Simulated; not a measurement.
# Si: a jump of K

How high is the barrier in Si when interstitial K hops to an equivalent place? Supercell of 32 sites with charge +1; relaxed ends, then a climbing-image band.

Method: DFT PBE, scalar-relativistic, plane waves, PAW.

### 1 Starting point

It takes space group Fd-3m (No. 227, cubic). Conventional cell: a = 5.444 Å, b = 5.444 Å, c = 5.444 Å, α = 90.00°, β = 90.00°, γ = 90.00°. Si (site symmetry -43m) has 4 Si at 2.36 Å as nearest neighbours.

Structure file:

```cif
data_structure
_symmetry_space_group_name_H-M 'P 1'
_symmetry_Int_Tables_number 1
_cell_length_a 3.8493
_cell_length_b 3.8493
_cell_length_c 3.8493
_cell_angle_alpha 60.000
_cell_angle_beta 60.000
_cell_angle_gamma 60.000
_cell_volume 40.33
loop_
_atom_site_label
_atom_site_type_symbol
_atom_site_fract_x
_atom_site_fract_y
_atom_site_fract_z
_atom_site_occupancy
Si1 Si 0.75000 0.75000 0.75000 1
Si2 Si 0.50000 0.50000 0.50000 1
```

The structure comes from the Materials Project (structure only).

### 2 Probe: one point at the start

Contents of input.yaml:

```yaml
crystal:
  lattice:
    - [0.0, 2.72185119, 2.72185119]
    - [2.72185119, 0.0, 2.72185119]
    - [2.72185119, 2.72185119, 0.0]
  atoms:
    - { symbol: Si, position: [0.75, 0.75, 0.75] }
    - { symbol: Si, position: [0.5, 0.5, 0.5] }
basis:
  ecutwfc: 420
kpoints:
  mp_grid: { grid: [6, 6, 6] }
hamiltonian:
  xc: pbe
scf:
  occupations: { method: gaussian, width: 0.1 }
output:
  forces: true
  stress: true
  eigenvalues: true
```

Started as:

```
$ dft run input.yaml --threads 4 --pin off --max-ram 10240MiB --backend cpu --events-out ev --progress --plain --runs-dir out
```

Output, cut to the lines that bear on the results:

```text
Warning: RAYON_NUM_THREADS=4 ignored (pool sized by the plan → 4); use --threads N
[...]
Pseudopotentials: kind: paw
Pseudopotential: Si, paw, valence charge 4, recommended cutoff 420 eV (normal), Si.paw
Functional definition: PBE
[...]
Crystal: 2 atoms, lattice volume = 40.330 Å³
Basis set: ecut = 420 eV, 749 PW (Γ), exchange–correlation on 54×54×54 points (8 copies of the dense FFT grid, shifted against one another)
Bands: 8, of which v1, the nominal top of the filled ones, is band 4 counted from 1 (3 counted from 0)
Symmetry: 48 space group operations
Space group: Fd-3m (ITA 227), of the structure as read, at distance tolerance 3.4e-5 Å
k-points: 16 of 216
[...]
SCF iter   6: F=-1271.594045 eV  HF=-1271.594045 eV  |F-HF|=2.50e-12  |Δ(HF+E_count)|=   1.05e-9  Δρ=7.87e-8  dr2=1.43e-12  ethr=3.87e-12  ⟨swp⟩=1.0  Hψ=384  notcnv=0
[...]
SCF converged after 6 iterations
Free energy (F): -1271.594045 eV
[...]
E sigma→0 (E₀):  -1271.594045 eV
Fermi energy:    6.515569 eV
[...]
--- Forces (eV/Å), atoms counted from 1 ---
  atom   1  Si    -0.00000000    -0.00000000    -0.00000000
  atom   2  Si    -0.00000000     0.00000000    -0.00000000
[...]
--- Stress (GPa, compression-positive) ---
        1.405458      -0.000000      -0.000000
       -0.000000       1.405458       0.000000
        0.000000      -0.000000       1.405458
  P = ⅓ Tr σ = 1.4055 GPa (14.055 kbar)
--- Band table (eV; the first three rows and the last of 16) ---
  k-point 0: bands = ["-5.7515", "6.1624", "6.1624", "6.1624", "8.7170", "8.7170", "8.7170", "9.4446"]
[...]
```

Wall time 0.39 s (4 threads of AMD EPYC 7R43 (Zen 3), shared host); peak memory 0.32 GiB.

From the probe: pressure 1.4 GPa, largest force 0.00 eV/Å, gap on this mesh 0.72 eV. By this gap the next run takes a mesh of 8×8×8 and a smearing of 0.02 eV.

### 3 Relaxing cell and atoms

Changes to input.yaml since step 2:

```diff
@@ -11,3 +11,3 @@
 kpoints:
-  mp_grid: { grid: [6, 6, 6] }
+  mp_grid: { grid: [8, 8, 8] }
 hamiltonian:
@@ -15,3 +15,3 @@
 scf:
-  occupations: { method: gaussian, width: 0.1 }
+  occupations: { method: gaussian, width: 0.02 }
 output:
@@ -20 +20,10 @@
   eigenvalues: true
+  write_density: true
+  write_potential: true
+  elf: true
+  volumetric_format: npy
+relax:
+  adjacent_minimum: "off"
+  f_tol: 0.005
+  max_steps: 80
+  cell: { stress_tol: 0.05 }
```

Started as:

```
$ dft run input.yaml --threads 4 --pin off --max-ram 10240MiB --backend cpu --events-out ev --progress --plain --runs-dir out
```

Output:

```text
Warning: RAYON_NUM_THREADS=4 ignored (pool sized by the plan → 4); use --threads N
Engine: dft, x86_64-unknown-linux-gnu
[... 3 set-up lines as earlier in the session ...]
  parameter kappa = 0.804
  parameter beta = 0.06672455060314922
  exchange = pbe_x(kappa = kappa, mu = beta*pi^2/3)
  correlation = pbe_c(beta = beta)
Crystal: 2 atoms, lattice volume = 40.330 Å³
Basis set: ecut = 420 eV, 749 PW (Γ), exchange–correlation on 54×54×54 points (8 copies of the dense FFT grid, shifted against one another)
Bands: 8, of which v1, the nominal top of the filled ones, is band 4 counted from 1 (3 counted from 0)
[... 2 set-up lines as earlier in the session ...]
k-points: 29 of 512
Non-local potential: Si, projectors of the file, l = 0: 2, l = 1: 2, l = 2: 2
PAW form: soft (Blöchl's): semilocal exchange-correlation on the pseudo side does not see the compensation charge
PAW one-centre angular grid: Si, 110 points (default); XC on 64 Gauss nodes
Initial density: superposition of atomic densities (neutral atoms: chi_scale 0, normalization atom), corrected by the library's trained network
Initial wavefunctions: pseudopotential atomic-orbital guess
Functional: x = pbe(κ = 0.804, μ = 0.2195149727645171), c = pbe(β = 0.06672455060314922)
SCF iter   1: F=—  HF=-1271.613621 eV  |F-HF|=—  |Δ(HF+E_count)|=         —  Δρ=1.14e-3  dr2=2.88e-4  ethr=1.77e-3  ⟨swp⟩=6.2  Hψ=2108  notcnv=0
preconditioner: auto → none  [insulator: Δε(μ)=0.625 eV  Ē_g=9.448 eV  σ=0.020 eV  W_gap=1.00  n_scr=8 (ndim 8)  ℏωp=16.5 eV  f_vac=0.000  D(μ)=0.00/eV (n_scr^D=0)  ε∞_Penn≈4.1]
SCF iter   2: F=—  HF=-1271.613992 eV  |F-HF|=—  |Δ(HF+E_count)|=   3.71e-4  Δρ=4.77e-4  dr2=4.71e-5  ethr=3.60e-6  ⟨swp⟩=2.1  Hψ=603  notcnv=0
SCF iter   3: F=—  HF=-1271.614035 eV  |F-HF|=—  |Δ(HF+E_count)|=   4.25e-5  Δρ=9.18e-5  dr2=2.16e-6  ethr=5.89e-7  ⟨swp⟩=2.1  Hψ=349  notcnv=0
SCF iter   4: F=—  HF=-1271.614036 eV  |F-HF|=—  |Δ(HF+E_count)|=   1.30e-6  Δρ=1.99e-5  dr2=1.20e-7  ethr=2.70e-8  ⟨swp⟩=2.0  Hψ=348  notcnv=0
iter 5 did not close the SCF: its close was put off for the readings that it lacked (scf_convergence_deferred on its scf_iter line)
SCF iter   5: F=-1271.614036 eV  HF=-1271.614036 eV  |F-HF|=8.10e-10  |Δ(HF+E_count)|=   2.67e-8  Δρ=2.52e-6  dr2=1.16e-9  ethr=1.50e-9  ⟨swp⟩=2.0  Hψ=348  notcnv=0
SCF iter   6: F=-1271.614036 eV  HF=-1271.614036 eV  |F-HF|=3.41e-12  |Δ(HF+E_count)|=   1.01e-9  Δρ=3.09e-7  dr2=2.41e-11  ethr=1.45e-11  ⟨swp⟩=4.2  Hψ=1062  notcnv=0
SCF 1 converged in 6 iterations: F = -1271.614036 eV  dr2 = 2.41e-11
relax step   1: F+E_penalty+E_count = -1271.61403627 eV  Δ(F+E_penalty+E_count) = +0.000e0 eV  max|allowed force component| = 2.313e-17 eV/Å  Δτ_max = 0.0000 Å  P = +1.343 GPa  Ω = 40.330 Å³  (6 SCF iters, dr2 threshold 1.00e-7 eV, accepted)
Crystal: 2 atoms, lattice volume = 40.778 Å³
Basis set: ecut = 420 eV, 821 PW (Γ), exchange–correlation on 54×54×54 points (8 copies of the dense FFT grid, shifted against one another)
Initial density: handed on by an earlier stage of this run
Initial wavefunctions: those handed on with the density
iter 1 solved again at ethr=2.76e-6 eV; its pass at ethr=3.10e-3 eV (dr2=2.21e-4 eV) is discarded
SCF iter   1: F=—  HF=-1271.616351 eV  |F-HF|=—  |Δ(HF+E_count)|=         —  Δρ=6.30e-4  dr2=2.28e-4  ethr=2.76e-6  ⟨swp⟩=2.7  Hψ=2163  notcnv=0
preconditioner: auto → none  [insulator: Δε(μ)=0.638 eV  Ē_g=9.393 eV  σ=0.020 eV  W_gap=1.00  n_scr=8 (ndim 8)  ℏωp=16.4 eV  f_vac=0.000  D(μ)=0.00/eV (n_scr^D=0)  ε∞_Penn≈4.1]
SCF iter   2: F=—  HF=-1271.616292 eV  |F-HF|=—  |Δ(HF+E_count)|=   5.85e-5  Δρ=2.52e-4  dr2=3.25e-5  ethr=2.76e-6  ⟨swp⟩=1.3  Hψ=254  notcnv=0
SCF iter   3: F=—  HF=-1271.616284 eV  |F-HF|=—  |Δ(HF+E_count)|=   8.61e-6  Δρ=2.76e-5  dr2=2.29e-7  ethr=4.06e-7  ⟨swp⟩=2.1  Hψ=348  notcnv=0
SCF iter   4: F=-1271.616284 eV  HF=-1271.616284 eV  |F-HF|=5.56e-9  |Δ(HF+E_count)|=   2.34e-7  Δρ=2.83e-6  dr2=2.47e-9  ethr=2.50e-9  ⟨swp⟩=9.0  Hψ=1680  notcnv=0
SCF 2 converged in 4 iterations: F = -1271.616284 eV  dr2 = 2.47e-9
relax step   2: F+E_penalty+E_count = -1271.61628412 eV  Δ(F+E_penalty+E_count) = -2.248e-3 eV  max|allowed force component| = 9.252e-17 eV/Å  Δτ_max = 0.0000 Å  P = +0.318 GPa  Ω = 40.778 Å³  energy of the carried Pulay correction = -6.220e-5 eV  (4 SCF iters, dr2 threshold 2.00e-7 eV, accepted)
Crystal: 2 atoms, lattice volume = 40.919 Å³
iter 1 solved again at ethr=2.67e-7 eV; its pass at ethr=3.10e-3 eV (dr2=2.14e-5 eV) is discarded
SCF iter   1: F=—  HF=-1271.616418 eV  |F-HF|=—  |Δ(HF+E_count)|=         —  Δρ=1.95e-4  dr2=2.21e-5  ethr=2.67e-7  ⟨swp⟩=2.2  Hψ=2114  notcnv=0
preconditioner: auto → none  [insulator: Δε(μ)=0.647 eV  Ē_g=9.377 eV  σ=0.020 eV  W_gap=1.00  n_scr=8 (ndim 8)  ℏωp=16.4 eV  f_vac=0.000  D(μ)=0.00/eV (n_scr^D=0)  ε∞_Penn≈4.1]
SCF iter   2: F=—  HF=-1271.616408 eV  |F-HF|=—  |Δ(HF+E_count)|=   9.73e-6  Δρ=7.88e-5  dr2=3.20e-6  ethr=2.67e-7  ⟨swp⟩=1.3  Hψ=254  notcnv=0
SCF iter   3: F=-1271.616408 eV  HF=-1271.616408 eV  |F-HF|=2.12e-8  |Δ(HF+E_count)|=   5.00e-7  Δρ=8.73e-6  dr2=2.27e-8  ethr=2.50e-9  ⟨swp⟩=6.4  Hψ=1360  notcnv=0
SCF 3 converged in 3 iterations: F = -1271.616408 eV  dr2 = 2.27e-8
relax step   3: F+E_penalty+E_count = -1271.61640766 eV  Δ(F+E_penalty+E_count) = -1.235e-4 eV  max|allowed force component| = 4.163e-17 eV/Å  Δτ_max = 0.0000 Å  P = +0.007 GPa  Ω = 40.919 Å³  energy of the carried Pulay correction = -8.164e-5 eV  (3 SCF iters, dr2 threshold 2.00e-7 eV, accepted)
Initial wavefunctions: pseudopotential atomic-orbital guess (no wavefunctions were taken with the density)
iter 1 solved again at ethr=1.03e-7 eV; its pass at ethr=3.10e-3 eV (dr2=8.23e-6 eV) is discarded
SCF iter   1: F=—  HF=-1271.616503 eV  |F-HF|=—  |Δ(HF+E_count)|=         —  Δρ=1.30e-5  dr2=2.64e-8  ethr=1.03e-7  ⟨swp⟩=3.0  Hψ=2827  notcnv=0
preconditioner: auto → none  [insulator: Δε(μ)=0.649 eV  Ē_g=9.378 eV  σ=0.020 eV  W_gap=1.00  n_scr=8 (ndim 8)  ℏωp=16.4 eV  f_vac=0.000  D(μ)=0.00/eV (n_scr^D=0)  ε∞_Penn≈4.1]
SCF iter   2: F=—  HF=-1271.616497 eV  |F-HF|=—  |Δ(HF+E_count)|=   6.02e-6  Δρ=6.67e-6  dr2=7.32e-9  ethr=3.30e-10  ⟨swp⟩=2.5  Hψ=354  notcnv=0
SCF iter   3: F=—  HF=-1271.616497 eV  |F-HF|=—  |Δ(HF+E_count)|=   4.26e-8  Δρ=4.47e-7  dr2=5.08e-11  ethr=9.15e-11  ⟨swp⟩=2.0  Hψ=347  notcnv=0
SCF iter   4: F=-1271.616497 eV  HF=-1271.616497 eV  |F-HF|=9.32e-12  |Δ(HF+E_count)|=  3.66e-11  Δρ=1.51e-7  dr2=3.59e-12  ethr=1.00e-12  ⟨swp⟩=5.9  Hψ=918  notcnv=0
SCF 4 converged in 4 iterations: F = -1271.616497 eV  dr2 = 3.59e-12
relax step   4: F+E_penalty+E_count = -1271.61649663 eV  Δ(F+E_penalty+E_count) = -8.897e-5 eV  max|allowed force component| = 2.313e-17 eV/Å  Δτ_max = 0.0000 Å  P = +0.012 GPa  Ω = 40.919 Å³  stress off target by 1.15e-2 GPa  SCF on the basis re-selected at this cell (its energy is not comparable with the rows above)  (4 SCF iters)
basis re-selected at this cell: Δ(F+E_penalty+E_count) = -8.897e-5 eV, ΔP = +0.004 GPa vs the last step (what re-selecting the basis moved, of the pressure what is left beyond the Pulay correction that the steps carried, after the strain that the cell walked since its last selection, with what the two solves' SCF thresholds leave and, on support functions, any second-order correction that the steps lacked; it is no measure of the basis error at this ecutwfc). This SCF's stress stands 1.15e-2 GPa from its target on what of the cell is left free (relax.cell.stress_tol is 5.00e-2 GPa) and its largest allowed force component is 2.31e-17 eV/Å (relax.f_tol is 5.00e-3 eV/Å): within both
SCF converged after 4 iterations
Free energy (F): -1271.616497 eV
Harris-Foulkes:  -1271.616497 eV  (|F-HF|=9.32e-12)
Internal energy: -1271.616497 eV  (E = F + TS)
E sigma→0 (E₀):  -1271.616497 eV
Fermi energy:    6.329239 eV
--- Per-component energies (eV) ---
  E_band       = 8.031160
  E_kinetic    = 80.156527
  E_local      = -56.161366  (includes V_loc(G=0)·N_el)
  E_nonlocal   = 51.743674
  E_hartree    = 15.187325
  E_xc         = -110.122673
  E_vxc        = -93.154806  (∫ρ·V_xc dr)
  E_paw        = -1025.533991  (= ΣΔE_a)
  E_vpaw       = -4.927528  (= ΣTr[D̂ρ^β])
  E_aug_tail   = 0.000013  (compensation charges beyond the density's cutoff)
  E_ewald      = -226.886004
  E_smearing   = -0.000000  (= −TS)
  E_closure    = 0.000000  (closes the sum)
  Σ components = -1271.616497   (vs F -1271.616497, Δ=0.00e0)
--- Forces (eV/Å), atoms counted from 1 ---
  atom   1  Si    -0.00000000    -0.00000000     0.00000000
  atom   2  Si     0.00000000    -0.00000000    -0.00000000
  max |Σ_I F_I| component: 2.54e-17 eV/Å
--- Stress (GPa, compression-positive) ---
        0.011542      -0.000000      -0.000000
       -0.000000       0.011542      -0.000000
       -0.000000      -0.000000       0.011542
  P = ⅓ Tr σ = 0.0115 GPa (0.115 kbar)
--- Band table (eV; the first three rows and the last of 29) ---
  k-point 0: bands = ["-5.8086", "6.0052", "6.0052", "6.0052", "8.5564", "8.5564", "8.5564", "9.1216"]
  k-point 1: bands = ["-5.6083", "4.4126", "5.7223", "5.7223", "8.4404", "8.9720", "8.9720", "10.5251"]
  k-point 2: bands = ["-5.0242", "2.1175", "5.2593", "5.2593", "7.9566", "9.4903", "9.4903", "12.7442"]
  k-point 28: bands = ["-1.5884", "-1.5884", "2.2449", "2.2449", "10.2743", "10.2743", "10.9285", "10.9285"]
--- Relaxed structure (3 steps of the walk, 3 accepted, 1 SCFs on fresh bases) ---
  F+E_penalty+E_count = -1271.61649663 eV   max|allowed force component| = 2.313e-17 eV/Å   (the final SCF, on the basis selected at the relaxed cell)
  cell:  # Å, volume = 40.9189 Å³
    - [-1.019074406579118e-34, 2.7350468777695607, 2.7350468777695607]
    - [2.7350468777695607, -2.547686016447795e-35, 2.7350468777695607]
    - [2.7350468777695607, 2.7350468777695607, 3.3119918213821335e-34]
  atoms:
    - { symbol: Si, position: [0.7499999999999999, 0.7499999999999999, 0.7499999999999999] }
    - { symbol: Si, position: [0.5, 0.5, 0.5] }
```

Run time: 1.3 s. Hardware: 4 threads of AMD EPYC 7R43 (Zen 3), shared host; peak memory 0.34 GiB.

Relaxation path:

| step | energy from step 1 (eV/cell) | largest force component (eV/Å) | pressure (GPa) | volume (Å³) |
| --- | --- | --- | --- | --- |
| 1 | 0.0000 | 0.0000 | 1.34 | 40.33 |
| 2 | -0.0022 | 0.0000 | 0.32 | 40.78 |
| 3 | -0.0024 | 0.0000 | 0.01 | 40.92 |
| 4 | -0.0025 | 0.0000 | 0.01 | 40.92 |

Step 1 is the start. Step 4 repeats the geometry before it on a plane-wave basis chosen anew for that cell, so its energy need not be comparable with the rows above.

Lengths and angles in the start's conventional setting:

|  | before | after | change |
| --- | --- | --- | --- |
| a (Å) | 5.444 | 5.470 | +0.5 % |
| b (Å) | 5.444 | 5.470 | +0.5 % |
| c (Å) | 5.444 | 5.470 | +0.5 % |
| volume (Å³/atom) | 20.16 | 20.46 | +1.5 % |
| shortest distance (Å) | 2.357 | 2.369 | +0.5 % |
| space group (0.01 Å) | Fd-3m | Fd-3m | same |

Forces and stress were held to the start's 48 operations: a distortion of lower symmetry was not tested.

The maps below are laid out on this run's own conventional cell (a, b, c = 5.470, 5.470, 5.470 Å).

Density in a lattice plane of the grid's cell (edges 5.47 and 5.47 Å, at 0.000 of the third edge), which holds Si.

Ten even steps from ' ' (0.02 e/Å³) to '@' (0.39 e/Å³):
```
        ..::--**%%@@##==::==##@@%%**--::..      
        ..::--++%%@@@@%%##%%@@@@%%++--::..      
    ....::::--++##%%@@@@@@@@@@%%##++--::::....  
..::::::::----==++**************++==----::::::::
------------------------------------------------
********++==----::::::::..::::::::----==++******
@@@@@@%%##++--::::....      ....::::--++##%%@@@@
##%%@@@@%%++--::..              ..::--++%%@@@@%%
::==##@@%%**--::..              ..::--**%%@@##==
  ::++%%%%**--::..              ..::--**%%%%++::
::==##@@%%**--::..              ..::--**%%@@##==
##%%@@@@%%++--::..              ..::--++%%@@@@%%
@@@@@@%%##++--::::....      ....::::--++##%%@@@@
********++==----::::::::..::::::::----==++******
------------------------------------------------
..::::::::----==++**************++==----::::::::
    ....::::--++##%%@@@@@@@@@@%%##++--::::....  
        ..::--++%%@@@@%%##%%@@@@%%++--::..      
        ..::--**%%@@##==::==##@@%%**--::..      
        ..::--**%%%%++::  ::++%%%%**--::..      
```
Columns run along the first of these edges and rows up along the second, over one cell in 24 and 20 even steps from the bottom left corner. Atoms in the plane (fractional): Si at (0.00, 0.50), Si at (0.50, 0.00).

ELF in the same plane.

Ten even steps from ' ' (0.01) to '@' (0.79):
```
        ..--**%%%%##++------++##%%%%**--..      
      ..::==**%%@@@@##++==++##@@@@%%**==::..    
......::--==**%%@@@@@@%%##%%@@@@@@%%**==--::....
------====++**##%%@@%%%%##%%%%@@%%##**++====----
++**********++**********++**********++**********
##%%%%@@%%##**++====----------====++**##%%@@%%%%
##%%@@@@@@%%**==--::..........::--==**%%@@@@@@%%
==++##@@@@%%**==::..          ..::==**%%@@@@##++
----++##%%%%**--..              ..--**%%%%##++--
**==--**%%##++--..              ..--++##%%**--==
----++##%%%%**--..              ..--**%%%%##++--
==++##@@@@%%**==::..          ..::==**%%@@@@##++
##%%@@@@@@%%**==--::..........::--==**%%@@@@@@%%
##%%%%@@%%##**++====----------====++**##%%@@%%%%
++**********++**********++**********++**********
------====++**##%%@@%%%%##%%%%@@%%##**++====----
......::--==**%%@@@@@@%%##%%@@@@@@%%**==--::....
      ..::==**%%@@@@##++==++##@@@@%%**==::..    
        ..--**%%%%##++------++##%%%%**--..      
        ..--++##%%**--==**==--**%%##++--..      
```
Columns run along the first of these edges and rows up along the second, over one cell in 24 and 20 even steps from the bottom left corner. Atoms in the plane (fractional): Si at (0.00, 0.50), Si at (0.50, 0.00).

Both are smooth fields of the valence electrons: close to the nuclei they are not physical.

Maxima of ELF outside the ion cores: 0.95 on the Si–Si line, 1.0 Å from Si.

(Continued in part 2 of 3.)
